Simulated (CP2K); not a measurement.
**AgOH (SMILES [OH][Ag]) at GFN1-xTB**

What is the energy change on altering one bond length of AgOH at GFN1-xTB? 

Program for the calculation: CP2K 2026.2.

2 further runs of the same task are left out: 1 that didn't finish, 1 set aside as unsound or not needed.

## 1. The system as given

AgOH: 3 atoms, total charge 0, spin state singlet. As SMILES, `[OH][Ag]`. Geometry: a GFN2-xTB relaxation, a rough one for these elements and not checked as a minimum.

Bond lengths: O1–Ag2 1.999 Å, O1–H3 0.959 Å. Angles: Ag2–O1–H3 114.3°.

## 2. The energy at GFN1-xTB

molecule.inp reads:

```
&GLOBAL
    PROJECT molecule
    RUN_TYPE ENERGY
    PRINT_LEVEL MEDIUM
&END GLOBAL
&FORCE_EVAL
    METHOD Quickstep
    &DFT
        &QS
            METHOD XTB
            EPS_DEFAULT 1.0E-10
            &XTB
                GFN_TYPE 1
                CHECK_ATOMIC_CHARGES F
            &END XTB
        &END QS
        &POISSON
            PERIODIC NONE
            POISSON_SOLVER ANALYTIC
        &END POISSON
        ! SCF settings
        &SCF
            SCF_GUESS ATOMIC
            EPS_SCF 1.0E-06
            MAX_SCF 40
            &OT
                MINIMIZER DIIS
                PRECONDITIONER FULL_ALL
            &END OT
            &OUTER_SCF
                EPS_SCF 1.0E-06
                MAX_SCF 8
            &END OUTER_SCF
        &END SCF
        &PRINT
            &MOMENTS
                PERIODIC F
                REFERENCE COM
                MAX_MOMENT 1
            &END MOMENTS
            &MO_CUBES
                NLUMO 1
                NHOMO -1
                WRITE_CUBE F
            &END MO_CUBES
            &HIRSHFELD OFF
            &END HIRSHFELD
        &END PRINT
    &END DFT
    ! structure
    &SUBSYS
        ! vacuum box
        &CELL
            ABC 12.2 10.8 11.2
            PERIODIC NONE
        &END CELL
        &COORD
            O     -0.375050    -0.381660    -0.290620
            Ag     1.302440    -0.006330     0.729120
            H     -0.927390     0.387990    -0.438500
        &END COORD
        &TOPOLOGY
            &CENTER_COORDINATES
            &END CENTER_COORDINATES
        &END TOPOLOGY
    &END SUBSYS
&END FORCE_EVAL
```

Launch:

```bash
OMP_NUM_THREADS=1 cp2k.psmp -i molecule.inp > molecule.out 2>&1
```

The program printed:

```text
CP2K| version string:                                       CP2K version 2026.2
[...]
 GLOBAL| Method name                                                        CP2K
[...]
 GLOBAL| Run type                                                         ENERGY
[...]
                             - Atoms:                                          3
[...]
                             - Spherical basis functions:                     15
[...]
 Number of electrons:                                                         18
[...]
     1 OT DIIS     0.15E+00    0.0     0.19441761        -8.8452060435 -8.85E+00
[...]
    18 OT DIIS     0.15E+00    0.0     0.00000072        -9.0305348232 -3.81E-11
  *** SCF run converged in    18 steps ***
[...]
 TB_DIPOLE| Moment [Debye]          2.48597406       1.88202281       1.79008704
 TB_DIPOLE| Derivative [a.u.]       0.00000000       0.00000000       0.00000000
[...]
 ENERGY| Total FORCE_EVAL ( QS ) energy [hartree]             -9.030534823151076
[...]
```

Run time: 1.5 s. Hardware: 1 thread of Intel Xeon Platinum 8488C (Sapphire Rapids), shared host; peak memory 0.19 GiB.

## 3. The distorted shape

mol.inp reads:

```
&FORCE_EVAL
 METHOD Quickstep
 &DFT
  CHARGE 0
  MULTIPLICITY 1
  &QS
   METHOD XTB
   EPS_DEFAULT 1.0E-10
   &XTB
    GFN_TYPE 1
    CHECK_ATOMIC_CHARGES F
   &END XTB
  &END QS
  # cluster boundary conditions
  &POISSON
   PERIODIC NONE
   POISSON_SOLVER ANALYTIC
  &END POISSON
  # SCF settings
  &SCF
   SCF_GUESS ATOMIC
   EPS_SCF 1.0E-06
   MAX_SCF 40
   &OT ON
    MINIMIZER DIIS
    PRECONDITIONER FULL_ALL
   &END OT
   &OUTER_SCF
    EPS_SCF 1.0E-06
    MAX_SCF 8
   &END OUTER_SCF
  &END SCF
  # extra output
  &PRINT
   &MOMENTS
    PERIODIC F
    REFERENCE COM
    MAX_MOMENT 1
   &END MOMENTS
   &MO_CUBES
    NLUMO 1
    NHOMO -1
    WRITE_CUBE F
   &END MO_CUBES
   &HIRSHFELD OFF
   &END HIRSHFELD
  &END PRINT
 &END DFT
 &SUBSYS
  &CELL
   ABC [angstrom] 12.3 10.9 11.2
   PERIODIC NONE
  &END CELL
  &COORD
   O     -0.264563    -0.535616    -0.261039
   Ag     1.412927    -0.160286     0.758701
   H     -0.927390     0.387990    -0.438500
  &END COORD
  &TOPOLOGY
   &CENTER_COORDINATES
   &END CENTER_COORDINATES
  &END TOPOLOGY
 &END SUBSYS
&END FORCE_EVAL

&GLOBAL
 PROJECT mol
 RUN_TYPE ENERGY
 PRINT_LEVEL MEDIUM
&END GLOBAL
```

Launch:

```bash
OMP_NUM_THREADS=1 cp2k.psmp -i mol.inp -o mol.out
```

The program printed:

```text
CP2K| version string:                                       CP2K version 2026.2
[...]
 GLOBAL| Method name                                                        CP2K
[...]
 GLOBAL| Run type                                                         ENERGY
[...]
                             - Atoms:                                          3
[...]
                             - Spherical basis functions:                     15
[...]
 Number of electrons:                                                         18
[...]
     1 OT DIIS     0.15E+00    0.0     0.22179314        -8.7888388541 -8.79E+00
[...]
    20 OT DIIS     0.15E+00    0.0     0.00000057        -9.0081102954 -1.54E-11
  *** SCF run converged in    20 steps ***
[...]
 TB_DIPOLE| Moment [Debye]          2.39034070       1.98914537       1.75898544
 TB_DIPOLE| Derivative [a.u.]       0.00000000       0.00000000       0.00000000
[...]
 ENERGY| Total FORCE_EVAL ( QS ) energy [hartree]             -9.008110295400206
[...]
```

Run time: 1.5 s. Hardware: 1 thread of Intel Xeon Platinum 8488C (Sapphire Rapids), shared host; peak memory 0.2 GiB.

## 4. Outcome

At GFN1-xTB:

| quantity | value |
| --- | --- |
| first shape: total energy | -9.03053 Eh |
| first shape: dipole moment (from atomic charges alone) | 3.60 D |
| first shape: HOMO energy | -10.93 eV |
| first shape: dispersion energy | -1.01 kJ/mol |
| distorted shape: total energy | -9.00811 Eh |
| distorted shape: dipole moment (from atomic charges alone) | 3.57 D |
| distorted shape: HOMO energy | -10.88 eV |
| distorted shape: dispersion energy | -1.02 kJ/mol |
| energy change with the O1–H3 bond stretched from 0.959 to 1.151 Å | 0.610 eV |

What this shows: With the O1–H3 bond stretched from 0.959 to 1.151 Å the energy rises by 0.61 eV (14.1 kcal/mol). The first shape isn't relaxed at this level, so the change isn't measured from a minimum. The dipole (first shape) comes from point charges on the atoms alone, without atomic dipoles, so it is partial. The dipole (distorted shape) comes from point charges on the atoms alone, without atomic dipoles, so it is partial.
